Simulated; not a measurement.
# HfBO: one candidate of a structure search, part 3 of 4

The task: take a trial cell of HfBO to zero force and stress.

DFT PBE, scalar-relativistic, plane waves, PAW. Earlier steps stand in the parts before.

### Step 4. Relaxation on the finer mesh

The end of the coarse run is made exact in the group found at a tolerance of 0.06 Å and reduced to its primitive cell.

input.yaml

```yaml
crystal:
  lattice:
    - [3.5266497882, 0.0, 0.0]
    - [-1.7633248941, 3.0541683069, 0.0]
    - [0.0, 0.0, 9.7317655634]
  atoms:
    - { symbol: Hf, position: [0.0, 0.0, 0.25] }
    - { symbol: Hf, position: [0.0, 0.0, 0.75] }
    - { symbol: B, position: [0.0, 0.0, 0.0] }
    - { symbol: B, position: [0.0, 0.0, 0.5] }
    - { symbol: O, position: [0.3333333333, 0.6666666667, 0.75] }
    - { symbol: O, position: [0.6666666667, 0.3333333333, 0.25] }
basis:
  ecutwfc: 420
kpoints:
  mp_grid: { grid: [12, 12, 4] }
hamiltonian:
  xc: pbe
scf:
  occupations: { method: gaussian, width: 0.1 }
output:
  forces: true
  stress: true
  eigenvalues: true
relax:
  adjacent_minimum: "off"
  f_tol: 0.01
  max_steps: 80
  cell: { stress_tol: 0.05 }
```

Launch:

```
> dft run input.yaml --threads 1 --pin off --max-ram 2048MiB --backend cpu --events-out ev --progress --plain --runs-dir out
```

Standard output:

```text
Warning: RAYON_NUM_THREADS=1 ignored (pool sized by the plan → 1); use --threads N
Engine: dft, aarch64-unknown-linux-gnu
Pseudopotentials: kind: paw
Pseudopotential: Hf, paw, valence charge 26, recommended cutoff 420 eV (normal), Hf.paw
Pseudopotential: B, paw, valence charge 3, recommended cutoff 420 eV (normal), B.paw
Pseudopotential: O, paw, valence charge 6, recommended cutoff 420 eV (normal), O.paw
Functional definition: PBE
  parameter kappa = 0.804
  parameter beta = 0.06672455060314922
  exchange = pbe_x(kappa = kappa, mu = beta*pi^2/3)
  correlation = pbe_c(beta = beta)
Crystal: 6 atoms, lattice volume = 104.821 Å³
Basis set: ecut = 420 eV, 2031 PW (Γ), exchange–correlation on 48×48×144 points (8 copies of the dense FFT grid, shifted against one another)
Bands: 42, of which v1, the nominal top of the filled ones, is band 35 counted from 1 (34 counted from 0)
Symmetry: 24 space group operations
Space group: P63/mmc (ITA 194), of the structure as read, at distance tolerance 4.7e-5 Å
k-points: 57 of 576
Non-local potential: Hf, projectors of the file, l = 0: 3, l = 1: 2, l = 2: 2, l = 3: 3
Non-local potential: B, projectors of the file, l = 0: 2, l = 1: 2, l = 2: 1
Non-local potential: O, projectors of the file, l = 0: 2, l = 1: 2, l = 2: 1
PAW form: soft (Blöchl's): semilocal exchange-correlation on the pseudo side does not see the compensation charge
PAW one-centre angular grid: Hf, 590 points (default); XC on 64 Gauss nodes
PAW one-centre angular grid: B, 110 points (default); XC on 64 Gauss nodes
PAW one-centre angular grid: O, 110 points (default); XC on 64 Gauss nodes
Initial density: superposition of atomic densities (neutral atoms: chi_scale 0, normalization atom), corrected by the library's trained network
Initial wavefunctions: pseudopotential atomic-orbital guess
Functional: x = pbe(κ = 0.804, μ = 0.2195149727645171), c = pbe(β = 0.06672455060314922)
SCF iter   1: F=—  HF=-32887.216246 eV  |F-HF|=—  |Δ(HF+E_count)|=         —  Δρ=1.64e-2  dr2=6.99e-1  ethr=1.77e-3  ⟨swp⟩=5.2  Hψ=8053  notcnv=0
preconditioner: auto → Kerker (q_TF=auto, 2.551 Å⁻¹)  [metal: Δε(μ)=0.020 eV  Ē_g=11.479 eV  σ=0.100 eV  W_gap=0.11  n_scr=36 (ndim 8)  ℏωp=26.7 eV  f_vac=0.005  D(μ)=3.59/eV (n_scr^D=36)]
SCF iter   2: F=—  HF=-32887.113217 eV  |F-HF|=—  |Δ(HF+E_count)|=   1.03e-1  Δρ=9.07e-3  dr2=2.31e-1  ethr=9.99e-4  ⟨swp⟩=1.7  Hψ=2983  notcnv=0  defer=78
SCF iter   3: F=—  HF=-32887.066687 eV  |F-HF|=—  |Δ(HF+E_count)|=   4.65e-2  Δρ=3.07e-3  dr2=2.40e-2  ethr=3.30e-4  ⟨swp⟩=2.5  Hψ=3650  notcnv=0  defer=78
SCF iter   4: F=—  HF=-32887.058071 eV  |F-HF|=—  |Δ(HF+E_count)|=   8.62e-3  Δρ=1.82e-3  dr2=6.66e-3  ethr=3.43e-5  ⟨swp⟩=2.0  Hψ=3732  notcnv=0  defer=78
SCF iter   5: F=—  HF=-32887.057158 eV  |F-HF|=—  |Δ(HF+E_count)|=   9.12e-4  Δρ=1.32e-3  dr2=1.87e-3  ethr=9.52e-6  ⟨swp⟩=2.0  Hψ=3757  notcnv=0  defer=77
SCF iter   6: F=—  HF=-32887.057045 eV  |F-HF|=—  |Δ(HF+E_count)|=   1.13e-4  Δρ=5.03e-4  dr2=2.62e-4  ethr=2.67e-6  ⟨swp⟩=2.7  Hψ=4079  notcnv=0  defer=80
SCF iter   7: F=—  HF=-32887.057188 eV  |F-HF|=—  |Δ(HF+E_count)|=   1.43e-4  Δρ=1.18e-4  dr2=9.68e-6  ethr=3.75e-7  ⟨swp⟩=2.0  Hψ=4319  notcnv=0  defer=80
SCF iter   8: F=—  HF=-32887.057189 eV  |F-HF|=—  |Δ(HF+E_count)|=   7.73e-7  Δρ=2.68e-5  dr2=7.81e-7  ethr=1.38e-8  ⟨swp⟩=2.0  Hψ=4244  notcnv=0  defer=92
SCF iter   9: F=—  HF=-32887.057190 eV  |F-HF|=—  |Δ(HF+E_count)|=   1.10e-6  Δρ=8.87e-6  dr2=7.78e-8  ethr=1.43e-10  ⟨swp⟩=7.4  Hψ=11445  notcnv=0
SCF iter  10: F=-32887.057190 eV  HF=-32887.057190 eV  |F-HF|=1.04e-8  |Δ(HF+E_count)|=   6.93e-8  Δρ=3.11e-6  dr2=1.08e-8  ethr=1.11e-10  ⟨swp⟩=4.2  Hψ=8163  notcnv=0
SCF 1 converged in 10 iterations: F = -32887.057190 eV  dr2 = 1.08e-8
relax step   1: F+E_penalty+E_count = -32887.05718975 eV  Δ(F+E_penalty+E_count) = +0.000e0 eV  max|allowed force component| = 4.811e-16 eV/Å  Δτ_max = 0.0000 Å  P = -0.982 GPa  Ω = 104.821 Å³  (10 SCF iters, dr2 threshold 1.00e-7 eV, accepted)
Crystal: 6 atoms, lattice volume = 103.306 Å³
Basis set: ecut = 420 eV, 2019 PW (Γ), exchange–correlation on 48×48×144 points (8 copies of the dense FFT grid, shifted against one another)
Initial density: handed on by an earlier stage of this run
Initial wavefunctions: those handed on with the density
iter 1 solved again at ethr=5.68e-6 eV; its pass at ethr=3.10e-3 eV (dr2=3.97e-3 eV) is discarded
SCF iter   1: F=—  HF=-32887.063708 eV  |F-HF|=—  |Δ(HF+E_count)|=         —  Δρ=1.51e-3  dr2=4.14e-3  ethr=5.68e-6  ⟨swp⟩=1.9  Hψ=11124  notcnv=0
preconditioner: auto → Kerker (q_TF=auto, 2.557 Å⁻¹)  [metal: Δε(μ)=0.018 eV  Ē_g=11.677 eV  σ=0.100 eV  W_gap=0.10  n_scr=36 (ndim 8)  ℏωp=26.8 eV  f_vac=0.002  D(μ)=3.14/eV (n_scr^D=24)]
SCF iter   2: F=—  HF=-32887.062941 eV  |F-HF|=—  |Δ(HF+E_count)|=   7.67e-4  Δρ=8.38e-4  dr2=1.21e-3  ethr=5.68e-6  ⟨swp⟩=1.9  Hψ=2493  notcnv=0
SCF iter   3: F=—  HF=-32887.062626 eV  |F-HF|=—  |Δ(HF+E_count)|=   3.15e-4  Δρ=3.71e-4  dr2=1.80e-4  ethr=1.73e-6  ⟨swp⟩=2.0  Hψ=2902  notcnv=0
SCF iter   4: F=—  HF=-32887.062589 eV  |F-HF|=—  |Δ(HF+E_count)|=   3.64e-5  Δρ=1.36e-4  dr2=1.94e-5  ethr=2.57e-7  ⟨swp⟩=2.2  Hψ=4077  notcnv=0
SCF iter   5: F=—  HF=-32887.062592 eV  |F-HF|=—  |Δ(HF+E_count)|=   3.05e-6  Δρ=4.42e-5  dr2=1.85e-6  ethr=2.77e-8  ⟨swp⟩=2.0  Hψ=4002  notcnv=0
SCF iter   6: F=—  HF=-32887.062592 eV  |F-HF|=—  |Δ(HF+E_count)|=   2.29e-7  Δρ=3.83e-5  dr2=1.20e-6  ethr=8.57e-10  ⟨swp⟩=6.6  Hψ=10985  notcnv=0
SCF iter   7: F=-32887.062592 eV  HF=-32887.062592 eV  |F-HF|=2.02e-8  |Δ(HF+E_count)|=   2.89e-7  Δρ=7.31e-6  dr2=6.71e-8  ethr=8.57e-10  ⟨swp⟩=2.1  Hψ=9066  notcnv=0
SCF 2 converged in 7 iterations: F = -32887.062592 eV  dr2 = 6.71e-8
relax step   2: F+E_penalty+E_count = -32887.06259237 eV  Δ(F+E_penalty+E_count) = -5.403e-3 eV  max|allowed force component| = 4.472e-16 eV/Å  Δτ_max = 0.0000 Å  P = +0.471 GPa  Ω = 103.306 Å³  energy of the carried Pulay correction = +2.740e-3 eV  (7 SCF iters, dr2 threshold 6.00e-7 eV, accepted)
Crystal: 6 atoms, lattice volume = 103.831 Å³
iter 1 solved again at ethr=9.40e-7 eV; its pass at ethr=3.10e-3 eV (dr2=6.58e-4 eV) is discarded
SCF iter   1: F=—  HF=-32887.063162 eV  |F-HF|=—  |Δ(HF+E_count)|=         —  Δρ=6.11e-4  dr2=7.08e-4  ethr=9.40e-7  ⟨swp⟩=2.0  Hψ=10988  notcnv=0
preconditioner: auto → Kerker (q_TF=auto, 2.555 Å⁻¹)  [metal: Δε(μ)=0.019 eV  Ē_g=11.685 eV  σ=0.100 eV  W_gap=0.11  n_scr=36 (ndim 8)  ℏωp=26.8 eV  f_vac=0.003  D(μ)=3.14/eV (n_scr^D=24)]
SCF iter   2: F=—  HF=-32887.063035 eV  |F-HF|=—  |Δ(HF+E_count)|=   1.27e-4  Δρ=3.22e-4  dr2=1.78e-4  ethr=9.40e-7  ⟨swp⟩=2.0  Hψ=2700  notcnv=0
SCF iter   3: F=—  HF=-32887.062988 eV  |F-HF|=—  |Δ(HF+E_count)|=   4.64e-5  Δρ=1.68e-4  dr2=3.74e-5  ethr=2.55e-7  ⟨swp⟩=2.0  Hψ=3047  notcnv=0
SCF iter   4: F=—  HF=-32887.062980 eV  |F-HF|=—  |Δ(HF+E_count)|=   8.09e-6  Δρ=5.30e-5  dr2=3.42e-6  ethr=5.34e-8  ⟨swp⟩=2.0  Hψ=3895  notcnv=0
SCF iter   5: F=—  HF=-32887.062980 eV  |F-HF|=—  |Δ(HF+E_count)|=   3.33e-7  Δρ=1.68e-5  dr2=2.76e-7  ethr=8.57e-10  ⟨swp⟩=6.1  Hψ=10684  notcnv=0
SCF iter   6: F=-32887.062980 eV  HF=-32887.062980 eV  |F-HF|=2.25e-8  |Δ(HF+E_count)|=   1.46e-7  Δρ=1.47e-5  dr2=1.87e-7  ethr=3.94e-10  ⟨swp⟩=4.3  Hψ=8484  notcnv=0
SCF 3 converged in 6 iterations: F = -32887.062980 eV  dr2 = 1.87e-7
relax step   3: F+E_penalty+E_count = -32887.06298037 eV  Δ(F+E_penalty+E_count) = -3.880e-4 eV  max|allowed force component| = 4.071e-16 eV/Å  Δτ_max = 0.0000 Å  P = -0.026 GPa  Ω = 103.831 Å³  energy of the carried Pulay correction = +1.781e-3 eV  (6 SCF iters, dr2 threshold 6.00e-7 eV, accepted)
Initial wavefunctions: pseudopotential atomic-orbital guess (no wavefunctions were taken with the density)
iter 1 solved again at ethr=1.25e-7 eV; its pass at ethr=3.10e-3 eV (dr2=8.74e-5 eV) is discarded
SCF iter   1: F=—  HF=-32887.061367 eV  |F-HF|=—  |Δ(HF+E_count)|=         —  Δρ=5.21e-5  dr2=6.12e-7  ethr=1.25e-7  ⟨swp⟩=3.2  Hψ=14082  notcnv=0
preconditioner: auto → Kerker (q_TF=auto, 2.555 Å⁻¹)  [metal: Δε(μ)=0.009 eV  Ē_g=11.683 eV  σ=0.100 eV  W_gap=0.05  n_scr=36 (ndim 8)  ℏωp=26.8 eV  f_vac=0.003  D(μ)=3.17/eV (n_scr^D=24)]
SCF iter   2: F=—  HF=-32887.061356 eV  |F-HF|=—  |Δ(HF+E_count)|=   1.13e-5  Δρ=2.62e-5  dr2=1.77e-7  ethr=8.74e-10  ⟨swp⟩=2.1  Hψ=4412  notcnv=0
SCF iter   3: F=—  HF=-32887.061356 eV  |F-HF|=—  |Δ(HF+E_count)|=   1.67e-7  Δρ=1.53e-5  dr2=6.41e-8  ethr=2.53e-10  ⟨swp⟩=2.2  Hψ=3937  notcnv=0
SCF iter   4: F=—  HF=-32887.061356 eV  |F-HF|=—  |Δ(HF+E_count)|=   9.81e-8  Δρ=6.01e-6  dr2=1.50e-8  ethr=9.15e-11  ⟨swp⟩=2.4  Hψ=3946  notcnv=0
SCF iter   5: F=—  HF=-32887.061356 eV  |F-HF|=—  |Δ(HF+E_count)|=   1.32e-8  Δρ=1.54e-6  dr2=2.82e-9  ethr=2.14e-11  ⟨swp⟩=2.0  Hψ=3925  notcnv=0
SCF iter   6: F=—  HF=-32887.061356 eV  |F-HF|=—  |Δ(HF+E_count)|=   1.45e-9  Δρ=4.77e-7  dr2=4.62e-10  ethr=4.02e-12  ⟨swp⟩=2.2  Hψ=3334  notcnv=0
SCF iter   7: F=-32887.061356 eV  HF=-32887.061356 eV  |F-HF|=7.28e-12  |Δ(HF+E_count)|=  4.37e-11  Δρ=1.85e-7  dr2=3.14e-11  ethr=1.00e-12  ⟨swp⟩=3.3  Hψ=9430  notcnv=0
SCF 4 converged in 7 iterations: F = -32887.061356 eV  dr2 = 3.14e-11
relax step   4: F+E_penalty+E_count = -32887.06135634 eV  Δ(F+E_penalty+E_count) = +1.624e-3 eV  max|allowed force component| = 4.071e-16 eV/Å  Δτ_max = 0.0000 Å  P = -0.054 GPa  Ω = 103.831 Å³  stress off target by 5.59e-2 GPa  SCF on the basis re-selected at this cell (its energy is not comparable with the rows above)  (7 SCF iters)
basis re-selected at this cell: Δ(F+E_penalty+E_count) = +1.624e-3 eV, ΔP = -0.027 GPa vs the last step (what re-selecting the basis moved, of the pressure what is left beyond the Pulay correction that the steps carried, after the strain that the cell walked since its last selection, with what the two solves' SCF thresholds leave and, on support functions, any second-order correction that the steps lacked; it is no measure of the basis error at this ecutwfc). This SCF's stress stands 5.59e-2 GPa from its target on what of the cell is left free (relax.cell.stress_tol is 5.00e-2 GPa) and its largest allowed force component is 4.07e-16 eV/Å (relax.f_tol is 1.00e-2 eV/Å): not within both, so this SCF does not close the relaxation
Crystal: 6 atoms, lattice volume = 103.786 Å³
iter 1 solved again at ethr=3.12e-9 eV; its pass at ethr=3.10e-3 eV (dr2=2.19e-6 eV) is discarded
SCF iter   1: F=—  HF=-32887.061451 eV  |F-HF|=—  |Δ(HF+E_count)|=         —  Δρ=3.65e-5  dr2=2.02e-6  ethr=3.12e-9  ⟨swp⟩=2.0  Hψ=10841  notcnv=0
preconditioner: auto → Kerker (q_TF=auto, 2.555 Å⁻¹)  [metal: Δε(μ)=0.009 eV  Ē_g=11.683 eV  σ=0.100 eV  W_gap=0.05  n_scr=36 (ndim 8)  ℏωp=26.8 eV  f_vac=0.003  D(μ)=3.16/eV (n_scr^D=24)]
SCF iter   2: F=—  HF=-32887.061446 eV  |F-HF|=—  |Δ(HF+E_count)|=   4.81e-6  Δρ=2.15e-5  dr2=7.30e-7  ethr=2.89e-9  ⟨swp⟩=2.0  Hψ=4241  notcnv=0
SCF iter   3: F=—  HF=-32887.061446 eV  |F-HF|=—  |Δ(HF+E_count)|=   2.20e-7  Δρ=7.69e-6  dr2=7.39e-8  ethr=1.04e-9  ⟨swp⟩=3.0  Hψ=4427  notcnv=0
SCF iter   4: F=—  HF=-32887.061446 eV  |F-HF|=—  |Δ(HF+E_count)|=   2.08e-8  Δρ=3.82e-6  dr2=1.55e-8  ethr=1.06e-10  ⟨swp⟩=2.0  Hψ=4393  notcnv=0
SCF iter   5: F=-32887.061446 eV  HF=-32887.061446 eV  |F-HF|=1.37e-9  |Δ(HF+E_count)|=  9.02e-10  Δρ=1.96e-6  dr2=2.85e-9  ethr=1.12e-11  ⟨swp⟩=4.6  Hψ=8511  notcnv=0
SCF 5 converged in 5 iterations: F = -32887.061446 eV  dr2 = 2.85e-9
relax step   5: F+E_penalty+E_count = -32887.06144617 eV  Δ(F+E_penalty+E_count) = -8.983e-5 eV  max|allowed force component| = 2.220e-16 eV/Å  Δτ_max = 0.0000 Å  P = -0.006 GPa  Ω = 103.786 Å³  energy of the carried Pulay correction = +8.147e-5 eV  (5 SCF iters, dr2 threshold 7.82e-9 eV, accepted)
iter 1 solved again at ethr=1.31e-7 eV; its pass at ethr=3.10e-3 eV (dr2=9.15e-5 eV) is discarded
SCF iter   1: F=—  HF=-32887.061396 eV  |F-HF|=—  |Δ(HF+E_count)|=         —  Δρ=7.51e-6  dr2=2.08e-8  ethr=1.31e-7  ⟨swp⟩=3.1  Hψ=14100  notcnv=0
eigensolver tolerance schedule: the retry pair's looser diagonalisation over-reported the residual by 4391.25 of it (diagonalisation noise at 0.23 of the residual, at the tolerance the schedule requests for it); recorded, not acted on — ethr = c·dr2/N_el stays at c = 1.0e-1
preconditioner: auto → Kerker (q_TF=auto, 2.555 Å⁻¹)  [metal: Δε(μ)=0.010 eV  Ē_g=11.683 eV  σ=0.100 eV  W_gap=0.05  n_scr=36 (ndim 8)  ℏωp=26.8 eV  f_vac=0.003  D(μ)=3.16/eV (n_scr^D=24)]
SCF iter   2: F=—  HF=-32887.061383 eV  |F-HF|=—  |Δ(HF+E_count)|=   1.33e-5  Δρ=3.20e-6  dr2=3.40e-9  ethr=2.98e-11  ⟨swp⟩=3.1  Hψ=6369  notcnv=0
SCF iter   3: F=—  HF=-32887.061383 eV  |F-HF|=—  |Δ(HF+E_count)|=  4.51e-10  Δρ=2.05e-6  dr2=1.53e-9  ethr=4.85e-12  ⟨swp⟩=2.0  Hψ=3192  notcnv=0
SCF iter   4: F=—  HF=-32887.061383 eV  |F-HF|=—  |Δ(HF+E_count)|=   1.16e-9  Δρ=8.00e-7  dr2=4.07e-10  ethr=2.19e-12  ⟨swp⟩=2.8  Hψ=3852  notcnv=0
SCF iter   5: F=—  HF=-32887.061383 eV  |F-HF|=—  |Δ(HF+E_count)|=  2.26e-10  Δρ=3.88e-7  dr2=9.62e-11  ethr=1.00e-12  ⟨swp⟩=2.0  Hψ=3800  notcnv=0
SCF iter   6: F=-32887.061383 eV  HF=-32887.061383 eV  |F-HF|=7.28e-12  |Δ(HF+E_count)|=    0.00e0  Δρ=2.50e-7  dr2=3.57e-11  ethr=1.00e-12  ⟨swp⟩=4.1  Hψ=8171  notcnv=0
SCF 6 converged in 6 iterations: F = -32887.061383 eV  dr2 = 3.57e-11
relax step   6: F+E_penalty+E_count = -32887.06138254 eV  Δ(F+E_penalty+E_count) = +6.362e-5 eV  max|allowed force component| = 1.850e-16 eV/Å  Δτ_max = 0.0000 Å  P = -0.007 GPa  Ω = 103.786 Å³  stress off target by 1.01e-2 GPa  SCF on the basis re-selected at this cell (its energy is not comparable with the rows above)  (6 SCF iters)
basis re-selected at this cell: Δ(F+E_penalty+E_count) = +6.362e-5 eV, ΔP = -0.001 GPa vs the last step (what re-selecting the basis moved, of the pressure what is left beyond the Pulay correction that the steps carried, after the strain that the cell walked since its last selection, with what the two solves' SCF thresholds leave and, on support functions, any second-order correction that the steps lacked; it is no measure of the basis error at this ecutwfc). This SCF's stress stands 1.01e-2 GPa from its target on what of the cell is left free (relax.cell.stress_tol is 5.00e-2 GPa) and its largest allowed force component is 1.85e-16 eV/Å (relax.f_tol is 1.00e-2 eV/Å): within both
SCF converged after 6 iterations
Free energy (F): -32887.061383 eV
Harris-Foulkes:  -32887.061383 eV  (|F-HF|=7.28e-12)
Internal energy: -32887.045570 eV  (E = F + TS)
E sigma→0 (E₀):  -32887.053476 eV
Entropy (-TS):   -0.015813 eV (-2.635 meV/atom)
Fermi energy:    10.214350 eV
--- Per-component energies (eV) ---
  E_band       = -450.261783
  E_kinetic    = 1269.840667
  E_local      = -16021.966633  (includes V_loc(G=0)·N_el)
  E_nonlocal   = -2360.527453
  E_hartree    = 7339.254502
  E_xc         = -802.242422
  E_vxc        = -784.029402  (∫ρ·V_xc dr)
  E_paw        = -14329.236412  (= ΣΔE_a)
  E_vpaw       = 2767.907270  (= ΣTr[D̂ρ^β])
  E_aug_tail   = 0.004962  (compensation charges beyond the density's cutoff)
  E_ewald      = -7982.172780
  E_smearing   = -0.015813  (= −TS)
  E_closure    = -0.000000  (closes the sum)
  Σ components = -32887.061383   (vs F -32887.061383, Δ=0.00e0)
--- Forces (eV/Å), atoms counted from 1 ---
  atom   1  Hf     0.00000000     0.00000000    -0.00000000
  atom   2  Hf     0.00000000    -0.00000000     0.00000000
  atom   3  B     -0.00000000    -0.00000000     0.00000000
  atom   4  B     -0.00000000    -0.00000000     0.00000000
  atom   5  O      0.00000000     0.00000000    -0.00000000
  atom   6  O      0.00000000    -0.00000000     0.00000000
  max |Σ_I F_I| component: 2.04e-16 eV/Å
--- Stress (GPa, compression-positive) ---
       -0.010112       0.000000      -0.000000
        0.000000      -0.010112       0.000000
       -0.000000       0.000000      -0.000422
  P = ⅓ Tr σ = -0.0069 GPa (-0.069 kbar)
--- Band table (eV; the first three rows and the last of 57) ---
  k-point 0: bands = ["-52.5044", "-52.5044", "-21.2478", "-21.2478", "-21.2475", "-21.2475", "-21.0394", "-21.0375", "-10.4238", "-10.4189", "-2.4117", "-2.4117", "-2.4116", "-2.4116", "-2.4052", "-2.4052", "-2.3943", "-2.3933", "-2.3879", "-2.3879", "-2.3868", "-2.3868", "-2.3715", "-2.3704", "3.0065", "3.0065", "3.0103", "3.0103", "3.0531", "3.3580", "5.0824", "6.5205", "6.9232", "10.8667", "11.4294", "11.4294", "11.6054", "11.6617", "12.8583", "12.8583", "13.4349", "13.4349"]
  k-point 1: bands = ["-52.5044", "-52.5044", "-21.2477", "-21.2477", "-21.2475", "-21.2475", "-21.0391", "-21.0378", "-10.4231", "-10.4196", "-2.4117", "-2.4117", "-2.4116", "-2.4116", "-2.4052", "-2.4052", "-2.3942", "-2.3935", "-2.3877", "-2.3877", "-2.3869", "-2.3869", "-2.3713", "-2.3706", "3.0072", "3.0072", "3.0098", "3.0098", "3.0997", "3.3162", "5.1608", "5.9169", "7.7871", "10.2312", "11.5398", "11.5398", "11.6271", "11.6574", "12.3789", "12.3789", "14.0421", "14.0421"]
  k-point 2: bands = ["-52.5044", "-52.5044", "-21.2476", "-21.2476", "-21.2476", "-21.2476", "-21.0385", "-21.0385", "-10.4213", "-10.4213", "-2.4116", "-2.4116", "-2.4116", "-2.4116", "-2.4052", "-2.4052", "-2.3938", "-2.3938", "-2.3873", "-2.3873", "-2.3873", "-2.3873", "-2.3710", "-2.3710", "3.0086", "3.0086", "3.0086", "3.0086", "3.2102", "3.2102", "5.4220", "5.4220", "9.0075", "9.0075", "11.6455", "11.6455", "11.8649", "11.8649", "11.8649", "11.8649", "14.8968", "14.8968"]
  k-point 56: bands = ["-52.4894", "-52.4894", "-21.6954", "-21.6954", "-21.4509", "-21.4509", "-20.9988", "-20.9988", "-9.3047", "-9.3047", "-2.5190", "-2.5190", "-2.4342", "-2.4342", "-2.4201", "-2.4201", "-2.4072", "-2.4072", "-2.4062", "-2.4062", "-2.3710", "-2.3710", "-2.3535", "-2.3535", "3.4294", "3.4294", "4.4811", "4.4811", "4.9205", "4.9205", "5.2705", "5.2705", "9.0067", "9.0067", "9.3990", "9.3990", "9.6131", "9.6131", "11.1934", "11.1934", "12.7251", "12.7251"]
--- Relaxed structure (4 steps of the walk, 4 accepted, 2 SCFs on fresh bases) ---
  F+E_penalty+E_count = -32887.06138254 eV   max|allowed force component| = 1.850e-16 eV/Å   (the final SCF, on the basis selected at the relaxed cell)
  cell:  # Å, volume = 103.7859 Å³
    - [3.521027069748456, 3.0731179292035198e-33, 3.16915286449113e-33]
    - [-1.760513534874228, 3.049298889814845, -2.894483356600937e-33]
    - [8.745255288647312e-33, -4.173871842308944e-33, 9.66649266097382]
  atoms:
    - { symbol: Hf, position: [-3.3879465745499966e-33, -3.532621309167538e-33, 0.25] }
    - { symbol: Hf, position: [1.1402328610226185e-33, 3.1936788406791654e-33, 0.7500000000000001] }
    - { symbol: B, position: [4.966797731297677e-35, -3.415699294844133e-35, -9.690103332447463e-35] }
    - { symbol: B, position: [8.215349485908805e-34, -1.287455888056606e-34, 0.5] }
    - { symbol: O, position: [0.3333333333333334, 0.666666666666667, 0.7500000000000001] }
    - { symbol: O, position: [0.6666666666666667, 0.33333333333333337, 0.25] }
```

It took 1.8 min on 1 thread of Arm Neoverse V1, shared host; peak memory 0.49 GiB.

Relaxation path:

| step | E - E(step 1) (eV/cell) | largest force component (eV/Å) | pressure (GPa) | volume (Å³) |
| --- | --- | --- | --- | --- |
| 1 | 0.0000 | 0.0000 | -0.98 | 104.82 |
| 2 | -0.0054 | 0.0000 | 0.47 | 103.31 |
| 3 | -0.0058 | 0.0000 | -0.03 | 103.83 |
| 4 | -0.0042 | 0.0000 | -0.05 | 103.83 |
| 5 | -0.0043 | 0.0000 | -0.01 | 103.79 |
| 6 | -0.0042 | 0.0000 | -0.01 | 103.79 |

Step 1 is the start. Steps 4, 6 each repeat the geometry before them on a plane-wave basis chosen anew, so the energy can jump there without any move.

|  | before | after | change |
| --- | --- | --- | --- |
| a (Å) | 3.527 | 3.521 | -0.2 % |
| b (Å) | 3.527 | 3.521 | -0.2 % |
| c (Å) | 9.732 | 9.666 | -0.7 % |
| volume (Å³/atom) | 17.47 | 17.30 | -1.0 % |
| shortest distance (Å) | 2.036 | 2.033 | -0.2 % |
| space group (0.01 Å) | P6_3/mmc | P6_3/mmc | same |

The run keeps the 24 symmetry operations of the start, so it could not have lowered the symmetry.

(Part 3 of 4 ends here.)
